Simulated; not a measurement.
# SbW2: one candidate of a structure search

Where does this trial cell of SbW2 go when cell and atoms are let free?

Method: DFT PBE, scalar-relativistic, plane waves, PAW.

2 further runs of the same task are left out: 1 that didn't finish, 1 set aside as unsound or not needed.

## 1. The structure to begin with

The structure is cubic, space group Fm-3m (No. 225). Conventional cell: a = 6.327 Å, b = 6.327 Å, c = 6.327 Å, α = 90.00°, β = 90.00°, γ = 90.00°. Sb (site symmetry m-3m) is surrounded by 8 W at 2.74 Å. W (site symmetry -43m) has 4 Sb at 2.74 Å as nearest neighbours.

Structure file:

```
Sb W
1.0
     0.00000    3.16345    3.16345
     3.16345    0.00000    3.16345
     3.16345    3.16345    0.00000
Sb W
1 2
Direct
  0.50000 0.50000 0.50000
  0.25000 0.25000 0.25000
  0.75000 0.75000 0.75000
```

A structure generator made this guess: random cell by space group and Wyckoff sites (Fm-3m, No. 225). Lengths come from tabulated atomic sizes and are only a guess.

## 2. The guess as it stands, on a coarse mesh

input.yaml reads:

```yaml
crystal:
  lattice:
    - [0.0, 3.1634472, 3.1634472]
    - [3.1634472, 0.0, 3.1634472]
    - [3.1634472, 3.1634472, 0.0]
  atoms:
    - { symbol: Sb, position: [0.5, 0.5, 0.5] }
    - { symbol: W, position: [0.25, 0.25, 0.25] }
    - { symbol: W, position: [0.75, 0.75, 0.75] }
basis:
  ecutwfc: 420
kpoints:
  mp_grid: { grid: [6, 6, 6] }
hamiltonian:
  xc: pbe
scf:
  occupations: { method: gaussian, width: 0.1 }
  lower_state_search: "off"
output:
  forces: true
  stress: true
  eigenvalues: true
```

Run with:

```sh
dft run input.yaml --threads 1 --pin off --max-ram 2048MiB --backend cpu --events-out ev --progress --plain --runs-dir out
```

What it wrote (excerpt; [...] marks lines left out):

```text
[...]
SCF converged after 7 iterations
Free energy (F): -27249.635276 eV
[...]
E sigma→0 (E₀):  -27249.624418 eV
Entropy (-TS):   -0.021716 eV (-7.239 meV/atom)
Fermi energy:    15.945280 eV
[...]
--- Forces (eV/Å), atoms counted from 1 ---
  atom   1  Sb     0.00000000    -0.00000000     0.00000000
  atom   2  W      0.00000000     0.00000000    -0.00000000
  atom   3  W      0.00000000    -0.00000000     0.00000000
[...]
--- Stress (GPa, compression-positive) ---
       -4.846523       0.000000      -0.000000
        0.000000      -4.846523       0.000000
        0.000000      -0.000000      -4.846523
  P = ⅓ Tr σ = -4.8465 GPa (-48.465 kbar)
--- Band table (eV; the first three rows and the last of 16) ---
  k-point 0: bands = ["-58.1026", "-58.0763", "-22.4436", "-22.4436", "-22.4436", "-22.2588", "-22.2588", "-22.2588", "-13.2349", "-13.2349", "-13.2349", "-13.1987", "-13.1987", "3.8511", "11.0100", "11.0100", "11.0100", "12.9990", "12.9990", "16.5944", "17.4988", "17.4988", "17.4988", [...]
[...]
```

Run time: 1.5 s. Hardware: 1 thread of Arm Neoverse V2, shared host; peak memory 0.32 GiB.

From the probe: pressure -4.8 GPa, largest force 0.00 eV/Å, gap on this mesh none (metal). A cheap, loose relaxation comes first.

## 3. Rough relaxation on the coarse mesh

input.yaml: that of step 2 with these lines changed.

```diff
@@ -22 +22,6 @@
   eigenvalues: true
+relax:
+  adjacent_minimum: "off"
+  f_tol: 0.04
+  max_steps: 70
+  cell: { stress_tol: 0.4 }
```

Run with:

```sh
dft run input.yaml --threads 1 --pin off --max-ram 2048MiB --backend cpu --events-out ev --progress --plain --runs-dir out
```

What it wrote:

```text
Warning: RAYON_NUM_THREADS=1 ignored (pool sized by the plan → 1); use --threads N
Engine: dft, aarch64-unknown-linux-gnu
Pseudopotentials: kind: paw
Pseudopotential: Sb, paw, valence charge 15, recommended cutoff 420 eV (normal), Sb.paw
Pseudopotential: W, paw, valence charge 14, recommended cutoff 420 eV (normal), W.paw
Functional definition: PBE
  parameter kappa = 0.804
  parameter beta = 0.06672455060314922
  exchange = pbe_x(kappa = kappa, mu = beta*pi^2/3)
  correlation = pbe_c(beta = beta)
Crystal: 3 atoms, lattice volume = 63.316 Å³
Basis set: ecut = 420 eV, 1243 PW (Γ), exchange–correlation on 60×60×60 points (8 copies of the dense FFT grid, shifted against one another)
Bands: 26, of which v1, the nominal top of the filled ones, is band 22 counted from 1 (21 counted from 0)
Symmetry: 48 space group operations
Space group: Fm-3m (ITA 225), of the structure as read, at distance tolerance 4.0e-5 Å
k-points: 16 of 216
Non-local potential: Sb, projectors of the file, l = 0: 2, l = 1: 2, l = 2: 2, l = 3: 2
Non-local potential: W, projectors of the file, l = 0: 3, l = 1: 2, l = 2: 2, l = 3: 1
PAW form: soft (Blöchl's): semilocal exchange-correlation on the pseudo side does not see the compensation charge
PAW one-centre angular grid: Sb, 590 points (default); XC on 64 Gauss nodes
PAW one-centre angular grid: W, 590 points (default); XC on 64 Gauss nodes
Initial density: superposition of atomic densities (neutral atoms: chi_scale 0, normalization atom), corrected by the library's trained network
Initial wavefunctions: pseudopotential atomic-orbital guess
Functional: x = pbe(κ = 0.804, μ = 0.2195149727645171), c = pbe(β = 0.06672455060314922)
SCF iter   1: F=—  HF=-27249.642932 eV  |F-HF|=—  |Δ(HF+E_count)|=         —  Δρ=6.45e-3  dr2=2.94e-2  ethr=1.77e-3  ⟨swp⟩=5.9  Hψ=1867  notcnv=0
preconditioner: auto → Kerker (q_TF=auto, 2.558 Å⁻¹)  [metal: Δε(μ)=0.108 eV  Ē_g=5.064 eV  σ=0.100 eV  W_gap=0.48  n_scr=14 (ndim 8)  ℏωp=19.2 eV  f_vac=0.002  D(μ)=4.29/eV (n_scr^D=58)]
SCF iter   2: F=—  HF=-27249.637255 eV  |F-HF|=—  |Δ(HF+E_count)|=   5.68e-3  Δρ=3.67e-3  dr2=8.87e-3  ethr=6.83e-5  ⟨swp⟩=1.0  Hψ=544  notcnv=0
SCF iter   3: F=—  HF=-27249.635282 eV  |F-HF|=—  |Δ(HF+E_count)|=   1.97e-3  Δρ=5.30e-4  dr2=1.80e-4  ethr=2.06e-5  ⟨swp⟩=2.0  Hψ=533  notcnv=0
SCF iter   4: F=—  HF=-27249.635286 eV  |F-HF|=—  |Δ(HF+E_count)|=   3.27e-6  Δρ=1.77e-4  dr2=3.88e-5  ethr=4.17e-7  ⟨swp⟩=2.5  Hψ=757  notcnv=0
SCF iter   5: F=—  HF=-27249.635276 eV  |F-HF|=—  |Δ(HF+E_count)|=   9.70e-6  Δρ=6.89e-5  dr2=6.87e-6  ethr=9.03e-8  ⟨swp⟩=1.9  Hψ=460  notcnv=0
SCF iter   6: F=—  HF=-27249.635276 eV  |F-HF|=—  |Δ(HF+E_count)|=   2.66e-7  Δρ=2.03e-5  dr2=3.72e-7  ethr=1.60e-8  ⟨swp⟩=2.0  Hψ=516  notcnv=0
SCF iter   7: F=-27249.635276 eV  HF=-27249.635276 eV  |F-HF|=1.02e-10  |Δ(HF+E_count)|=   1.08e-7  Δρ=2.96e-6  dr2=4.78e-9  ethr=2.33e-10  ⟨swp⟩=6.8  Hψ=1642  notcnv=0
SCF 1 converged in 7 iterations: F = -27249.635276 eV  dr2 = 4.78e-9
relax step   1: F+E_penalty+E_count = -27249.63527631 eV  Δ(F+E_penalty+E_count) = +0.000e0 eV  max|allowed force component| = 1.388e-17 eV/Å  Δτ_max = 0.0000 Å  P = -4.847 GPa  Ω = 63.316 Å³  (7 SCF iters, dr2 threshold 1.00e-7 eV, accepted)
Crystal: 3 atoms, lattice volume = 56.791 Å³
Basis set: ecut = 420 eV, 1067 PW (Γ), exchange–correlation on 60×60×60 points (8 copies of the dense FFT grid, shifted against one another)
Initial density: handed on by an earlier stage of this run
Initial wavefunctions: those handed on with the density
iter 1 solved again at ethr=2.36e-5 eV; its pass at ethr=3.10e-3 eV (dr2=1.01e-2 eV) is discarded
SCF iter   1: F=—  HF=-27249.454201 eV  |F-HF|=—  |Δ(HF+E_count)|=         —  Δρ=3.59e-3  dr2=1.00e-2  ethr=2.36e-5  ⟨swp⟩=2.0  Hψ=2333  notcnv=0
preconditioner: auto → none  [insulator: Δε(μ)=0.118 eV  Ē_g=5.660 eV  σ=0.100 eV  W_gap=0.51  n_scr=14 (ndim 8)  ℏωp=20.3 eV  f_vac=0.000  D(μ)=3.47/eV (n_scr^D=26)  ε∞_Penn≈13.9]
SCF iter   2: F=—  HF=-27249.452400 eV  |F-HF|=—  |Δ(HF+E_count)|=   1.80e-3  Δρ=1.48e-3  dr2=1.20e-3  ethr=2.33e-5  ⟨swp⟩=2.0  Hψ=523  notcnv=0
SCF iter   3: F=—  HF=-27249.452429 eV  |F-HF|=—  |Δ(HF+E_count)|=   2.93e-5  Δρ=2.98e-4  dr2=3.89e-5  ethr=2.79e-6  ⟨swp⟩=2.0  Hψ=495  notcnv=0
SCF iter   4: F=—  HF=-27249.452431 eV  |F-HF|=—  |Δ(HF+E_count)|=   1.53e-6  Δρ=6.87e-5  dr2=1.81e-6  ethr=9.04e-8  ⟨swp⟩=2.2  Hψ=591  notcnv=0
iter 5 did not close the SCF: its close was put off for the readings that it lacked (scf_convergence_deferred on its scf_iter line)
SCF iter   5: F=-27249.452431 eV  HF=-27249.452431 eV  |F-HF|=4.08e-9  |Δ(HF+E_count)|=   3.11e-7  Δρ=1.76e-5  dr2=8.13e-8  ethr=4.20e-9  ⟨swp⟩=2.0  Hψ=631  notcnv=0
SCF iter   6: F=-27249.452431 eV  HF=-27249.452431 eV  |F-HF|=2.98e-10  |Δ(HF+E_count)|=   1.99e-8  Δρ=2.12e-6  dr2=9.02e-10  ethr=1.89e-10  ⟨swp⟩=2.6  Hψ=1526  notcnv=0
SCF 2 converged in 6 iterations: F = -27249.452431 eV  dr2 = 9.02e-10
relax step   2: F+E_penalty+E_count = -27249.45243089 eV  Δ(F+E_penalty+E_count) = +1.828e-1 eV  max|allowed force component| = 2.313e-17 eV/Å  Δτ_max = 0.0000 Å  P = +15.987 GPa  Ω = 56.791 Å³  energy of the carried Pulay correction = +2.382e-3 eV  (6 SCF iters, dr2 threshold 3.00e-7 eV, rejected (line search))
Crystal: 3 atoms, lattice volume = 61.668 Å³
iter 1 solved again at ethr=1.64e-5 eV; its pass at ethr=3.10e-3 eV (dr2=7.05e-3 eV) is discarded
SCF iter   1: F=—  HF=-27249.665979 eV  |F-HF|=—  |Δ(HF+E_count)|=         —  Δρ=2.77e-3  dr2=6.92e-3  ethr=1.64e-5  ⟨swp⟩=2.2  Hψ=2373  notcnv=0
preconditioner: auto → none  [insulator: Δε(μ)=0.117 eV  Ē_g=5.243 eV  σ=0.100 eV  W_gap=0.51  n_scr=14 (ndim 8)  ℏωp=19.5 eV  f_vac=0.002  D(μ)=4.03/eV (n_scr^D=50)  ε∞_Penn≈14.8]
SCF iter   2: F=—  HF=-27249.664860 eV  |F-HF|=—  |Δ(HF+E_count)|=   1.12e-3  Δρ=1.15e-3  dr2=8.70e-4  ethr=1.61e-5  ⟨swp⟩=2.0  Hψ=516  notcnv=0
SCF iter   3: F=—  HF=-27249.664861 eV  |F-HF|=—  |Δ(HF+E_count)|=   9.90e-7  Δρ=2.34e-4  dr2=3.11e-5  ethr=2.02e-6  ⟨swp⟩=2.0  Hψ=484  notcnv=0
SCF iter   4: F=—  HF=-27249.664856 eV  |F-HF|=—  |Δ(HF+E_count)|=   4.97e-6  Δρ=5.39e-5  dr2=1.30e-6  ethr=7.23e-8  ⟨swp⟩=2.4  Hψ=636  notcnv=0
SCF iter   5: F=—  HF=-27249.664856 eV  |F-HF|=—  |Δ(HF+E_count)|=   2.55e-7  Δρ=1.32e-5  dr2=5.40e-8  ethr=3.03e-9  ⟨swp⟩=2.0  Hψ=630  notcnv=0
SCF iter   6: F=-27249.664856 eV  HF=-27249.664856 eV  |F-HF|=1.75e-10  |Δ(HF+E_count)|=   1.07e-8  Δρ=1.67e-6  dr2=5.68e-10  ethr=4.47e-12  ⟨swp⟩=3.9  Hψ=1843  notcnv=0
the search or the solves at the SCF's close seem to have found levels that the self-consistency loop had missed (the run counts 1). By its estimate they hold under 1e-12 electrons; where the run keeps them, the occupations were computed again with them
SCF 3 converged in 6 iterations: F = -27249.664856 eV  dr2 = 5.68e-10
relax step   3: F+E_penalty+E_count = -27249.66485598 eV  Δ(F+E_penalty+E_count) = -2.958e-2 eV  max|allowed force component| = 6.900e-17 eV/Å  Δτ_max = 0.0000 Å  P = -0.688 GPa  Ω = 61.668 Å³  energy of the carried Pulay correction = +5.781e-4 eV  (6 SCF iters, accepted)
Crystal: 3 atoms, lattice volume = 61.422 Å³
iter 1 solved again at ethr=5.13e-8 eV; its pass at ethr=3.10e-3 eV (dr2=2.21e-5 eV) is discarded
SCF iter   1: F=—  HF=-27249.665492 eV  |F-HF|=—  |Δ(HF+E_count)|=         —  Δρ=1.26e-4  dr2=1.35e-5  ethr=5.13e-8  ⟨swp⟩=3.1  Hψ=2255  notcnv=0
preconditioner: auto → none  [insulator: Δε(μ)=0.116 eV  Ē_g=5.255 eV  σ=0.100 eV  W_gap=0.50  n_scr=14 (ndim 8)  ℏωp=19.5 eV  f_vac=0.000  D(μ)=3.97/eV (n_scr^D=50)  ε∞_Penn≈14.8]
SCF iter   2: F=—  HF=-27249.665483 eV  |F-HF|=—  |Δ(HF+E_count)|=   8.37e-6  Δρ=5.25e-5  dr2=1.74e-6  ethr=3.13e-8  ⟨swp⟩=2.0  Hψ=512  notcnv=0
iter 3 did not close the SCF: its close was put off for the readings that it lacked (scf_convergence_deferred on its scf_iter line)
SCF iter   3: F=-27249.665483 eV  HF=-27249.665483 eV  |F-HF|=5.81e-9  |Δ(HF+E_count)|=   8.15e-9  Δρ=9.98e-6  dr2=4.71e-8  ethr=4.04e-9  ⟨swp⟩=2.0  Hψ=490  notcnv=0
iter 4 did not close the SCF: its close was put off for the readings that it lacked (scf_convergence_deferred on its scf_iter line)
SCF iter   4: F=-27249.665483 eV  HF=-27249.665483 eV  |F-HF|=7.71e-10  |Δ(HF+E_count)|=   7.08e-9  Δρ=2.24e-6  dr2=2.33e-9  ethr=1.10e-10  ⟨swp⟩=2.4  Hψ=649  notcnv=0
iter 5 did not close the SCF: its close was put off for the readings that it lacked (scf_convergence_deferred on its scf_iter line)
SCF iter   5: F=-27249.665483 eV  HF=-27249.665483 eV  |F-HF|=6.91e-11  |Δ(HF+E_count)|=  2.11e-10  Δρ=5.55e-7  dr2=1.19e-10  ethr=5.41e-12  ⟨swp⟩=2.0  Hψ=630  notcnv=0
SCF iter   6: F=-27249.665483 eV  HF=-27249.665483 eV  |F-HF|=3.64e-12  |Δ(HF+E_count)|=  2.18e-11  Δρ=7.53e-8  dr2=1.18e-12  ethr=1.00e-12  ⟨swp⟩=1.0  Hψ=1038  notcnv=0
SCF 4 converged in 6 iterations: F = -27249.665483 eV  dr2 = 1.18e-12
relax step   4: F+E_penalty+E_count = -27249.66548323 eV  Δ(F+E_penalty+E_count) = -6.273e-4 eV  max|allowed force component| = 6.862e-17 eV/Å  Δτ_max = 0.0000 Å  P = -0.013 GPa  Ω = 61.422 Å³  energy of the carried Pulay correction = +6.656e-4 eV  (6 SCF iters, dr2 threshold 3.00e-7 eV, accepted)
Initial wavefunctions: pseudopotential atomic-orbital guess (no wavefunctions were taken with the density)
iter 1 solved again at ethr=6.71e-9 eV; its pass at ethr=3.10e-3 eV (dr2=2.89e-6 eV) is discarded
SCF iter   1: F=—  HF=-27249.664790 eV  |F-HF|=—  |Δ(HF+E_count)|=         —  Δρ=6.18e-5  dr2=3.31e-7  ethr=6.71e-9  ⟨swp⟩=4.2  Hψ=3323  notcnv=0
SCF iter   2: F=—  HF=-27249.664784 eV  |F-HF|=—  |Δ(HF+E_count)|=   6.01e-6  Δρ=3.00e-5  dr2=7.11e-8  ethr=7.71e-10  ⟨swp⟩=2.0  Hψ=724  notcnv=0
iter 3 did not close the SCF: its close was put off for the readings that it lacked (scf_convergence_deferred on its scf_iter line)
SCF iter   3: F=-27249.664784 eV  HF=-27249.664784 eV  |F-HF|=8.73e-11  |Δ(HF+E_count)|=   6.61e-8  Δρ=2.10e-6  dr2=1.09e-9  ethr=1.65e-10  ⟨swp⟩=3.0  Hψ=746  notcnv=0
iter 4 did not close the SCF: its close was put off for the readings that it lacked (scf_convergence_deferred on its scf_iter line)
SCF iter   4: F=-27249.664784 eV  HF=-27249.664784 eV  |F-HF|=7.28e-12  |Δ(HF+E_count)|=  3.86e-10  Δρ=5.32e-7  dr2=4.91e-11  ethr=2.54e-12  ⟨swp⟩=2.0  Hψ=717  notcnv=0
iter 5 did not close the SCF: its close was put off for the readings that it lacked (scf_convergence_deferred on its scf_iter line)
SCF iter   5: F=-27249.664784 eV  HF=-27249.664784 eV  |F-HF|=7.28e-12  |Δ(HF+E_count)|=  2.91e-11  Δρ=1.11e-7  dr2=4.64e-12  ethr=1.00e-12  ⟨swp⟩=1.0  Hψ=416  notcnv=0
iter 6 did not close the SCF: its close was put off for the readings that it lacked (scf_convergence_deferred on its scf_iter line)
SCF iter   6: F=-27249.664784 eV  HF=-27249.664784 eV  |F-HF|=7.28e-12  |Δ(HF+E_count)|=  3.64e-12  Δρ=1.56e-8  dr2=8.28e-14  ethr=1.00e-12  ⟨swp⟩=1.0  Hψ=416  notcnv=0
SCF iter   7: F=-27249.664784 eV  HF=-27249.664784 eV  |F-HF|=7.28e-12  |Δ(HF+E_count)|=  3.64e-12  Δρ=2.79e-9  dr2=4.87e-15  ethr=1.00e-12  ⟨swp⟩=1.0  Hψ=896  notcnv=0
SCF 5 converged in 7 iterations: F = -27249.664784 eV  dr2 = 4.87e-15
relax step   5: F+E_penalty+E_count = -27249.66478410 eV  Δ(F+E_penalty+E_count) = +6.991e-4 eV  max|allowed force component| = 5.782e-17 eV/Å  Δτ_max = 0.0000 Å  P = -0.010 GPa  Ω = 61.422 Å³  stress off target by 9.71e-3 GPa  SCF on the basis re-selected at this cell (its energy is not comparable with the rows above)  (7 SCF iters)
basis re-selected at this cell: Δ(F+E_penalty+E_count) = +6.991e-4 eV, ΔP = +0.003 GPa vs the last step (what re-selecting the basis moved, of the pressure what is left beyond the Pulay correction that the steps carried, after the strain that the cell walked since its last selection, with what the two solves' SCF thresholds leave and, on support functions, any second-order correction that the steps lacked; it is no measure of the basis error at this ecutwfc). This SCF's stress stands 9.71e-3 GPa from its target on what of the cell is left free (relax.cell.stress_tol is 4.00e-1 GPa) and its largest allowed force component is 5.78e-17 eV/Å (relax.f_tol is 4.00e-2 eV/Å): within both
SCF converged after 7 iterations
Free energy (F): -27249.664784 eV
Harris-Foulkes:  -27249.664784 eV  (|F-HF|=7.28e-12)
Internal energy: -27249.644943 eV  (E = F + TS)
E sigma→0 (E₀):  -27249.654864 eV
Entropy (-TS):   -0.019841 eV (-6.614 meV/atom)
Fermi energy:    16.541301 eV
--- Per-component energies (eV) ---
  E_band       = -400.742989
  E_kinetic    = 1108.726666
  E_local      = -3117.702713  (includes V_loc(G=0)·N_el)
  E_nonlocal   = 372.323634
  E_hartree    = 1280.641840
  E_xc         = -669.756784
  E_vxc        = -570.845038  (∫ρ·V_xc dr)
  E_paw        = -21706.548470  (= ΣΔE_a)
  E_vpaw       = -754.529097  (= ΣTr[D̂ρ^β])
  E_aug_tail   = -0.000122  (compensation charges beyond the density's cutoff)
  E_ewald      = -4517.328994
  E_smearing   = -0.019841  (= −TS)
  E_closure    = 0.000000  (closes the sum)
  Σ components = -27249.664784   (vs F -27249.664784, Δ=0.00e0)
--- Forces (eV/Å), atoms counted from 1 ---
  atom   1  Sb     0.00000000     0.00000000    -0.00000000
  atom   2  W     -0.00000000    -0.00000000    -0.00000000
  atom   3  W      0.00000000     0.00000000     0.00000000
  max |Σ_I F_I| component: 1.85e-17 eV/Å
--- Stress (GPa, compression-positive) ---
       -0.009707       0.000000       0.000000
        0.000000      -0.009707       0.000000
        0.000000      -0.000000      -0.009707
  P = ⅓ Tr σ = -0.0097 GPa (-0.097 kbar)
--- Band table (eV; the first three rows and the last of 16) ---
  k-point 0: bands = ["-57.4612", "-57.4306", "-21.8291", "-21.8291", "-21.8291", "-21.6215", "-21.6215", "-21.6215", "-12.6610", "-12.6610", "-12.6610", "-12.6235", "-12.6235", "4.2604", "11.4481", "11.4481", "11.4481", "13.4725", "13.4725", "17.3156", "18.1756", "18.1756", "18.1756", "20.0387", "20.0387", "21.0561"]
  k-point 1: bands = ["-57.4591", "-57.4326", "-21.8155", "-21.8155", "-21.8145", "-21.6394", "-21.6358", "-21.6358", "-12.6675", "-12.6627", "-12.6627", "-12.6228", "-12.6228", "4.5387", "11.1429", "11.6239", "11.6239", "13.6873", "13.6873", "17.3290", "17.7083", "17.7083", "18.2012", "18.6197", "18.6197", "18.9677"]
  k-point 2: bands = ["-57.4534", "-57.4381", "-21.7782", "-21.7782", "-21.7781", "-21.6822", "-21.6745", "-21.6745", "-12.6809", "-12.6663", "-12.6663", "-12.6211", "-12.6211", "5.1928", "10.6106", "12.0349", "12.0349", "14.3312", "14.3312", "16.0394", "16.6729", "16.7103", "16.7103", "17.0670", "17.0670", "20.0108"]
  k-point 15: bands = ["-57.4482", "-57.4432", "-21.8757", "-21.8558", "-21.7876", "-21.6664", "-21.5990", "-21.5832", "-12.6864", "-12.6776", "-12.6729", "-12.6202", "-12.6192", "6.0181", "10.1329", "11.6186", "13.1208", "13.7888", "14.3676", "14.5303", "16.3273", "16.3868", "16.7767", "16.9353", "17.8126", "19.9423"]
--- Relaxed structure (4 steps of the walk, 3 accepted, 1 SCFs on fresh bases) ---
  F+E_penalty+E_count = -27249.66478410 eV   max|allowed force component| = 5.782e-17 eV/Å   (the final SCF, on the basis selected at the relaxed cell)
  cell:  # Å, volume = 61.4222 Å³
    - [1.7196880585921595e-34, 3.1315923173912097, 3.1315923173912097]
    - [3.1315923173912097, 1.9107645374368647e-35, 3.1315923173912097]
    - [3.1315923173912097, 3.1315923173912097, 3.184607520559745e-35]
  atoms:
    - { symbol: Sb, position: [0.5, 0.5, 0.5] }
    - { symbol: W, position: [0.25, 0.25, 0.25] }
    - { symbol: W, position: [0.75, 0.75, 0.75] }
```

Run time: 8.2 s. Hardware: 1 thread of Arm Neoverse V2, shared host; peak memory 0.33 GiB.

Step by step:

| step | E - E(step 1) (eV/cell) | largest force component (eV/Å) | pressure (GPa) | volume (Å³) |
| --- | --- | --- | --- | --- |
| 1 | 0.0000 | 0.0000 | -4.85 | 63.32 |
| 2 | 0.1828 | 0.0000 | 15.99 | 56.79 |
| 3 | -0.0296 | 0.0000 | -0.69 | 61.67 |
| 4 | -0.0302 | 0.0000 | -0.01 | 61.42 |
| 5 | -0.0295 | 0.0000 | -0.01 | 61.42 |

Step 1 is the start. Step 5 repeats the geometry before it on a plane-wave basis chosen anew for that cell, so its energy need not be comparable with the rows above. Step 2 was tried and not accepted.

Lengths and angles in the start's conventional setting:

|  | before | after | change |
| --- | --- | --- | --- |
| a (Å) | 6.327 | 6.263 | -1.0 % |
| b (Å) | 6.327 | 6.263 | -1.0 % |
| c (Å) | 6.327 | 6.263 | -1.0 % |
| volume (Å³/atom) | 21.11 | 20.47 | -3.0 % |
| shortest distance (Å) | 2.740 | 2.712 | -1.0 % |
| space group (0.01 Å) | Fm-3m | Fm-3m | same |

The run keeps the 48 symmetry operations of the start, so it could not have lowered the symmetry.

[end of part 1 of 2]
